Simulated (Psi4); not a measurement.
# C2H4I2 (1,2-diiodoethane) at wB97X/def2-SVP (core potential)

What is the energy change on altering one bond length of C2H4I2 (1,2-diiodoethane) at wB97X/def2-SVP (core potential)? 

Program for the calculation: Psi4 1.11.

3 further runs of the same task are left out: 1 that didn't finish, 2 set aside as unsound or not needed. Runs told in other sessions of the task aren't counted.

## Step 1: The molecule

C2H4I2: 8 atoms, total charge 0, spin state singlet. SMILES: `ICCI`. Geometry: relaxed at PBE0-D4/def2-TZVP. This is one conformer, not always the lowest.

Bond lengths: I1–C2 2.154 Å, C2–C3 1.495 Å, C3–I4 2.154 Å, C2–H5 1.087 Å, C2–H6 1.087 Å, C3–H7 1.087 Å, C3–H8 1.087 Å. Some angles: I1–C2–C3 109.3°, C2–C3–I4 109.3°, I1–C2–H5 105.6°, I1–C2–H6 105.6°, C3–C2–H5 112.9°, C3–C2–H6 112.9°, C2–C3–H7 112.9°, C2–C3–H8 112.9°, I4–C3–H7 105.6°, I4–C3–H8 105.6°.

## Step 2: Energy and gradient at wB97X/def2-SVP (core potential)

Input file c2h4i2.dat:

```
memory 2.2 GB

molecule {
  I
  C 1 2.154444
  C 2 1.495477 1 109.27184
  I 3 2.154435 2 109.27206 1 -179.98244
  H 2 1.086705 3 112.85972 4 62.81638
  H 2 1.086697 5 110.08072 3 127.08439
  H 3 1.086698 2 112.85912 6 54.41808
  H 3 1.086708 7 110.08089 2 -127.08372
  units angstrom
  symmetry c1
  no_reorient
  no_com
}

set globals {
  basis                def2-SVP
  puream               true
  e_convergence        1e-09
  d_convergence        1e-08
  scf_type             pk
  dft_radial_points    99
  dft_spherical_points 590
}

e, wfn = gradient("wb97x", return_wfn=True)
```

Started as:

```sh
psi4 -i c2h4i2.dat -o c2h4i2.out -n 1
```

c2h4i2.out:

```text
[...]
    !!!  WARNING: ECP capability is in beta. Please check occupations closely.  !!!
[...]
  Running in c1 symmetry.
[...]
  Nuclear repulsion =  260.779776294024543
[...]
  Multiplicity = 1
[...]
  Nalpha       = 33
  Nbeta        = 33
[...]
    Number of basis functions: 100
[...]
   @RKS iter   1:  -673.77454977376067   -6.26931e+00   6.31889e-03 DIIS/ADIIS
[...]
   @RKS iter  11:  -674.03381699563033   -1.42109e-11   8.18422e-09 DIIS
[...]
    Orbital Energies [Eh]
    ---------------------
    Doubly Occupied:
       1A    -10.338403     2A    -10.338315     3A     -6.945906
       4A     -6.945905     5A     -4.982138     6A     -4.982136
       7A     -4.966326     8A     -4.966325     9A     -4.965963
      10A     -4.965962    11A     -2.037190    12A     -2.037175
      13A     -2.032577    14A     -2.032576    15A     -2.032240
      16A     -2.032229    17A     -2.018990    18A     -2.018990
      19A     -2.018989    20A     -2.018988    21A     -0.952836
      22A     -0.850591    23A     -0.782162    24A     -0.736539
      25A     -0.616146    26A     -0.547219    27A     -0.514308
      28A     -0.509316    29A     -0.419484    30A     -0.360648
      31A     -0.359508    32A     -0.356331    33A     -0.354085
[...]
  @RKS Final Energy:  -674.03381699563033
   => Energetics <=
    Nuclear Repulsion Energy =            260.7797762940245434
    One-Electron Energy =               -1660.0596299141711825
    Two-Electron Energy =                 764.7883031122109969
    DFT Exchange-Correlation Energy =     -39.5422664876946115
    Empirical Dispersion Energy =           0.0000000000000000
    VV10 Nonlocal Energy =                  0.0000000000000000
    Total Energy =                       -674.0338169956303318
[...]
 Multipole Moments:
 ------------------------------------------------------------------------------------
     Multipole            Electronic (a.u.)      Nuclear  (a.u.)        Total (a.u.)
 ------------------------------------------------------------------------------------
 L = 1.  Multiply by 2.5417464519 to convert [e a0] to [Debye]
 Dipole X            :         -0.0058007            0.0059542            0.0001535
 Dipole Y            :         -0.0000855            0.0000866            0.0000011
 Dipole Z            :         -0.0000496            0.0000585            0.0000089
 Magnitude           :                                                    0.0001538
[...]
  -Total Gradient:
     Atom            X                  Y                   Z
    ------   -----------------  -----------------  -----------------
       1       -0.000001764554    -0.001080389107     0.003293568116
       2       -0.000004532800     0.002099285193     0.011766702824
       3       -0.000001883304    -0.002098769011    -0.011763431057
       4       -0.000001049719     0.001080343470    -0.003295743326
       5       -0.005213497655    -0.003575153557    -0.003214524254
       6        0.005218990392    -0.003577462795    -0.003213429462
       7        0.005216813674     0.003578096264     0.003214716935
       8       -0.005212794967     0.003574056936     0.003212135839
[...]
```

It took 38 s on 1 thread of Intel Xeon Platinum 8488C (Sapphire Rapids), shared host; peak memory 1.1 GiB.

## Step 3: The distorted shape

Input file c2h4i2.py:

```python
import psi4

psi4.set_memory('2200 MB')
psi4.set_num_threads(1)
psi4.core.set_output_file('c2h4i2.out', False)

mol = psi4.geometry("""
0 1
I     -1.97241676     4.92015708    -3.44217393
C      1.20392940     2.72671417    -2.14788161
C     -0.46303959    -1.04877910     0.82599929
I      2.71338215    -3.24152281     2.12123647
H      2.13849345     2.05066465    -3.84691547
H      2.42021382     4.04852090    -1.15260066
H     -1.39807608    -0.37271068     2.52474969
H     -1.67890828    -2.37088819    -0.16943284
units bohr
symmetry c1
""")

options = {'basis': 'def2-SVP', 'puream': True, 'e_convergence': 1e-09, 'd_convergence': 1e-08, 'scf_type': 'pk', 'dft_radial_points': 99, 'dft_spherical_points': 590}
psi4.set_options(options)

energy_value, wavefunction = psi4.gradient("wb97x", return_wfn=True)
psi4.oeprop(wavefunction, "WIBERG_LOWDIN_INDICES", "MAYER_INDICES", "MULLIKEN_CHARGES")
print('gradient / Eh bohr^-1')
print(energy_value.np.round(6))
print(f'energy = {wavefunction.energy():.10f} Eh')
```

Started as:

```sh
python c2h4i2.py
```

c2h4i2.out (excerpt; [...] marks lines left out):

```text
[...]
  Running in c1 symmetry.
[...]
  Nuclear repulsion =  227.077702030477894
[...]
  Multiplicity = 1
[...]
  Nalpha       = 33
  Nbeta        = 33
[...]
    Number of basis functions: 100
[...]
   @RKS iter   1:  -673.64133055888226   -6.87552e+00   5.75670e-03 ADIIS/DIIS
[...]
   @RKS iter  13:  -673.86266370343731   -6.02540e-12   3.43421e-09 DIIS
[...]
  @RKS Final Energy:  -673.86266370343731
   => Energetics <=
    Nuclear Repulsion Energy =            227.0777020304778944
    One-Electron Energy =               -1592.7584356654135718
    Two-Electron Energy =                 731.1837664608229943
    DFT Exchange-Correlation Energy =     -39.3656965293246088
    Empirical Dispersion Energy =           0.0000000000000000
    VV10 Nonlocal Energy =                  0.0000000000000000
    Total Energy =                       -673.8626637034373061
[...]
 Multipole Moments:
 ------------------------------------------------------------------------------------
     Multipole            Electronic (a.u.)      Nuclear  (a.u.)        Total (a.u.)
 ------------------------------------------------------------------------------------
 L = 1.  Multiply by 2.5417464519 to convert [e a0] to [Debye]
 Dipole X            :          0.0003990           -0.0003999           -0.0000009
 Dipole Y            :          0.0034272           -0.0035153           -0.0000881
 Dipole Z            :          0.0047101           -0.0047898           -0.0000797
 Magnitude           :                                                    0.0001188
[...]
  -Total Gradient:
     Atom            X                  Y                   Z
    ------   -----------------  -----------------  -----------------
       1       -0.008627879797     0.010585731376    -0.006946700912
       2        0.038634497986     0.010056253835    -0.011490001945
       3       -0.038631123988    -0.010055394926     0.011492031255
       4        0.008626787190    -0.010582017725     0.006949891476
       5       -0.001080725508     0.017678285667     0.000383681123
       6       -0.002877521356     0.004962533616    -0.016764548332
       7        0.001086765117    -0.017680752566    -0.000385119904
       8        0.002869163698    -0.004964878752     0.016760434482
[...]
  Mulliken Charges: (a.u.)
   Center  Symbol    Alpha    Beta     Spin     Total
       1     I    12.50519 12.50519  0.00000 -0.01038
[...]
```

Standard output:

```text
gradient / Eh bohr^-1
[[-0.008628  0.010586 -0.006947]
 [ 0.038634  0.010056 -0.01149 ]
 [-0.038631 -0.010055  0.011492]
 [ 0.008627 -0.010582  0.00695 ]
 [-0.001081  0.017678  0.000384]
 [-0.002878  0.004963 -0.016765]
 [ 0.001087 -0.017681 -0.000385]
 [ 0.002869 -0.004965  0.01676 ]]
energy = -673.8626637034 Eh
```

Run time: 35 s. Hardware: 1 thread of Intel Xeon Platinum 8488C (Sapphire Rapids), shared host; peak memory 0.98 GiB.

## Step 4: Summary of results

Level: wB97X/def2-SVP (core potential).

| quantity | value |
| --- | --- |
| first shape: total energy | -674.03382 Eh |
| first shape: dipole moment | 0.00 D |
| first shape: HOMO energy | -9.64 eV |
| first shape: LUMO energy | 0.77 eV |
| first shape: HOMO–LUMO gap | 10.41 eV |
| first shape: largest force on an atom | 0.615 eV/Å |
| distorted shape: total energy | -673.86266 Eh |
| distorted shape: dipole moment | 0.00 D |
| distorted shape: HOMO energy | -8.49 eV |
| distorted shape: LUMO energy | -1.30 eV |
| distorted shape: HOMO–LUMO gap | 7.18 eV |
| distorted shape: largest force on an atom | 2.136 eV/Å |
| energy change with the C2–C3 bond stretched from 1.495 to 2.692 Å | 4.657 eV |

With the C2–C3 bond stretched from 1.495 to 2.692 Å the energy rises by 4.66 eV (107 kcal/mol). The first shape isn't relaxed at this level, so the change isn't measured from a minimum. A restricted reference can't describe the breaking bond well at this length. The largest force (first shape) is 0.61 eV/Å: the shape isn't a stationary point for this species at this level.
